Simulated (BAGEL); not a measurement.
# CH6BNP (SMILES C[N]BP): UHF/STO-3G (density fitting with qzvpp-jkfit)

Aim: the vertical ionisation energy of CH6BNP at UHF/STO-3G (density fitting with qzvpp-jkfit), from 2 runs. 

The calculation is run with BAGEL 1.2.2.

**1. Starting point**

The species is CH6BNP (10 atoms), meant as a doublet with charge 0. SMILES: `C[N]BP`. Geometry: relaxed at GFN2-xTB. This is one conformer, not always the lowest.

Bond lengths: C1–N2 1.393 Å, N2–B3 1.295 Å, B3–P4 2.021 Å, C1–H5 1.096 Å, C1–H6 1.095 Å, C1–H7 1.099 Å, B3–H8 1.166 Å, P4–H9 1.394 Å, P4–H10 1.393 Å. Some angles: C1–N2–B3 157.6°, N2–B3–P4 117.0°, N2–C1–H5 109.3°, N2–C1–H6 110.7°, N2–C1–H7 111.9°, N2–B3–H8 130.7°, P4–B3–H8 112.3°, B3–P4–H9 94.5°, B3–P4–H10 97.7°, H5–C1–H6 108.7°.

**2. The energy at UHF/STO-3G (density fitting with qzvpp-jkfit)**

input.json

```json
{ "bagel" : [

{
  "title" : "molecule",
  "basis" : "sto-3g",
  "df_basis" : "qzvpp-jkfit",
  "angstrom" : true,
  "geometry" : [
    { "atom" : "C", "xyz" : [   -1.036050,    1.247090,    0.335770 ] },
    { "atom" : "N", "xyz" : [    0.152630,    0.792080,   -0.231510 ] },
    { "atom" : "B", "xyz" : [    0.998600,   -0.060660,   -0.715900 ] },
    { "atom" : "P", "xyz" : [    0.552840,   -2.020400,   -0.501980 ] },
    { "atom" : "H", "xyz" : [   -1.394300,    2.118980,   -0.223090 ] },
    { "atom" : "H", "xyz" : [   -0.879140,    1.539200,    1.379380 ] },
    { "atom" : "H", "xyz" : [   -1.827400,    0.485090,    0.296060 ] },
    { "atom" : "H", "xyz" : [    2.027010,    0.103660,   -1.240610 ] },
    { "atom" : "H", "xyz" : [    1.670630,   -2.301790,    0.281860 ] },
    { "atom" : "H", "xyz" : [   -0.264830,   -1.903250,    0.620020 ] }
  ]
},
{
  "title" : "uhf",
  "nopen" : 1
},
{
  "title" : "print",
  "file" : "orbitals.molden",
  "orbitals" : true
}

]}
```

Launch:

```console
$ BAGEL_NUM_THREADS=1 BAGEL input.json > input.out
```

Output:

```text
* using 1 threads per process

  ===============================================================
  ===============================================================

  *** Geometry ***

  { "atom" : "C", "xyz" : [     -1.957851,      2.356659,      0.634513 ] },
  { "atom" : "N", "xyz" : [      0.288429,      1.496814,     -0.437490 ] },
  { "atom" : "B", "xyz" : [      1.887081,     -0.114631,     -1.352855 ] },
  { "atom" : "P", "xyz" : [      1.044716,     -3.818003,     -0.948605 ] },
  { "atom" : "H", "xyz" : [     -2.634845,      4.004292,     -0.421579 ] },
  { "atom" : "H", "xyz" : [     -1.661334,      2.908666,      2.606650 ] },
  { "atom" : "H", "xyz" : [     -3.453286,      0.916687,      0.559472 ] },
  { "atom" : "H", "xyz" : [      3.830494,      0.195889,     -2.344413 ] },
  { "atom" : "H", "xyz" : [      3.157033,     -4.349753,      0.532638 ] },
  { "atom" : "H", "xyz" : [     -0.500456,     -3.596621,      1.171668 ] },

  Number of auxiliary basis functions:      463

  Since a DF basis is specified, we compute 2- and 3-index integrals:
    o Being stored without compression. Storage requirement is 0.003 GB

  Number of basis functions:       30
  Number of electrons      :       39

    * METHOD: MOLECULE                             0.26

  *** Open-shell HF ***

  === Nuclear Repulsion ===
   138.4665429488

      * DIIS with orbital gradients will be used.

  === UHF iteration (sto-3g) ===
      0       -455.79879357          0.02844208           0.05
      1       -455.86462918          0.01803751           0.05
      2       -455.88763285          0.00943949           0.05
      3       -455.89750016          0.00356429           0.05
      4       -455.90398330          0.00139013           0.05
      5       -455.90514193          0.00037522           0.05
      6       -455.90529746          0.00023675           0.05
      7       -455.90537099          0.00016602           0.05
      8       -455.90541310          0.00012124           0.05
      9       -455.90542858          0.00007007           0.05
     10       -455.90543319          0.00003608           0.05
     11       -455.90543524          0.00001717           0.05
     12       -455.90543618          0.00000454           0.05
     13       -455.90543629          0.00000160           0.05
     14       -455.90543633          0.00000090           0.05
     15       -455.90543635          0.00000065           0.05
     16       -455.90543635          0.00000051           0.05
     17       -455.90543636          0.00000017           0.05
     18       -455.90543636          0.00000007           0.05
     19       -455.90543636          0.00000004           0.05
     20       -455.90543636          0.00000003           0.05
     21       -455.90543636          0.00000002           0.05
     22       -455.90543636          0.00000001           0.05
    * SCF iteration converged.

    * S^2 (UHF) is 0.7946

    * Permanent dipole moment:
           (    0.553446,    -0.563264,    -0.381237) a.u.

    * METHOD: UHF                                  1.27

    * METHOD: PRINT                                0.01

  ===============================================================
```

Run time: 1.7 s. Hardware: 1 thread of Arm Neoverse N1, shared host; peak memory 0.082 GiB.

**3. The singlet cation**

input.json

```json
{ "bagel": [

{
  "title": "molecule",
  "basis": "sto-3g",
  "df_basis": "qzvpp-jkfit",
  "angstrom": true,
  "geometry": [
    { "atom": "C", "xyz": [   -1.036050,    1.247090,    0.335770 ] },
    { "atom": "N", "xyz": [    0.152630,    0.792080,   -0.231510 ] },
    { "atom": "B", "xyz": [    0.998600,   -0.060660,   -0.715900 ] },
    { "atom": "P", "xyz": [    0.552840,   -2.020400,   -0.501980 ] },
    { "atom": "H", "xyz": [   -1.394300,    2.118980,   -0.223090 ] },
    { "atom": "H", "xyz": [   -0.879140,    1.539200,    1.379380 ] },
    { "atom": "H", "xyz": [   -1.827400,    0.485090,    0.296060 ] },
    { "atom": "H", "xyz": [    2.027010,    0.103660,   -1.240610 ] },
    { "atom": "H", "xyz": [    1.670630,   -2.301790,    0.281860 ] },
    { "atom": "H", "xyz": [   -0.264830,   -1.903250,    0.620020 ] }
  ]
},
{
  "title": "hf",
  "charge": 1
},
{
  "title": "print",
  "file": "orbitals.molden",
  "orbitals": true
}

]}
```

Launch:

```console
$ BAGEL_NUM_THREADS=1 BAGEL input.json > input.out
```

Output:

```text
* using 1 threads per process

  ===============================================================
  ===============================================================

  *** Geometry ***

  { "atom" : "C", "xyz" : [     -1.957851,      2.356659,      0.634513 ] },
  { "atom" : "N", "xyz" : [      0.288429,      1.496814,     -0.437490 ] },
  { "atom" : "B", "xyz" : [      1.887081,     -0.114631,     -1.352855 ] },
  { "atom" : "P", "xyz" : [      1.044716,     -3.818003,     -0.948605 ] },
  { "atom" : "H", "xyz" : [     -2.634845,      4.004292,     -0.421579 ] },
  { "atom" : "H", "xyz" : [     -1.661334,      2.908666,      2.606650 ] },
  { "atom" : "H", "xyz" : [     -3.453286,      0.916687,      0.559472 ] },
  { "atom" : "H", "xyz" : [      3.830494,      0.195889,     -2.344413 ] },
  { "atom" : "H", "xyz" : [      3.157033,     -4.349753,      0.532638 ] },
  { "atom" : "H", "xyz" : [     -0.500456,     -3.596621,      1.171668 ] },

  Number of auxiliary basis functions:      463

  Since a DF basis is specified, we compute 2- and 3-index integrals:
    o Being stored without compression. Storage requirement is 0.003 GB

  Number of basis functions:       30
  Number of electrons      :       39

    * METHOD: MOLECULE                             0.26

  *** RHF ***

  === Nuclear Repulsion ===
   138.4665429488

      * DIIS with orbital gradients will be used.

  === RHF iteration (sto-3g) ===
      0       -455.58069591          0.01402889           0.02
      1       -455.62972173          0.01024928           0.02
      2       -455.65026242          0.00277173           0.02
      3       -455.65384483          0.00118336           0.02
      4       -455.65496611          0.00050989           0.03
      5       -455.65523049          0.00011551           0.02
      6       -455.65524124          0.00003471           0.02
      7       -455.65524201          0.00001515           0.02
      8       -455.65524219          0.00001073           0.02
      9       -455.65524226          0.00000766           0.02
     10       -455.65524236          0.00000487           0.02
     11       -455.65524241          0.00000210           0.02
     12       -455.65524242          0.00000090           0.02
     13       -455.65524242          0.00000030           0.02
     14       -455.65524242          0.00000011           0.02
     15       -455.65524242          0.00000007           0.02
     16       -455.65524242          0.00000003           0.02
     17       -455.65524242          0.00000001           0.02
     18       -455.65524242          0.00000001           0.02
    * SCF iteration converged.

    * Permanent dipole moment:
           (    0.180299,    -0.169612,    -0.296855) a.u.

    * METHOD: HF                                   0.60

    * METHOD: PRINT                                0.01

  ===============================================================
```

It took 1 s on 1 thread of Arm Neoverse N1, shared host; peak memory 0.082 GiB.

**4. What came out**

At UHF/STO-3G (density fitting with qzvpp-jkfit):

| quantity | value |
| --- | --- |
| doublet CH6BNP: total energy | -455.90544 Eh |
| doublet CH6BNP: dipole moment | 2.23 D |
| doublet CH6BNP: ⟨S²⟩ | 0.795 |
| singlet cation: total energy | -455.65524 Eh |
| singlet cation: HOMO energy | -14.58 eV |
| singlet cation: LUMO energy | -4.95 eV |
| singlet cation: HOMO–LUMO gap | 9.63 eV |
| vertical ionisation energy (to the singlet cation) | 6.808 eV |

What this shows: The vertical ionisation energy comes to 6.81 eV (157 kcal/mol). Only the singlet of the ionised species was computed; a triplet could lie lower. In a minimal basis such a difference can be off by several eV, whatever the method.
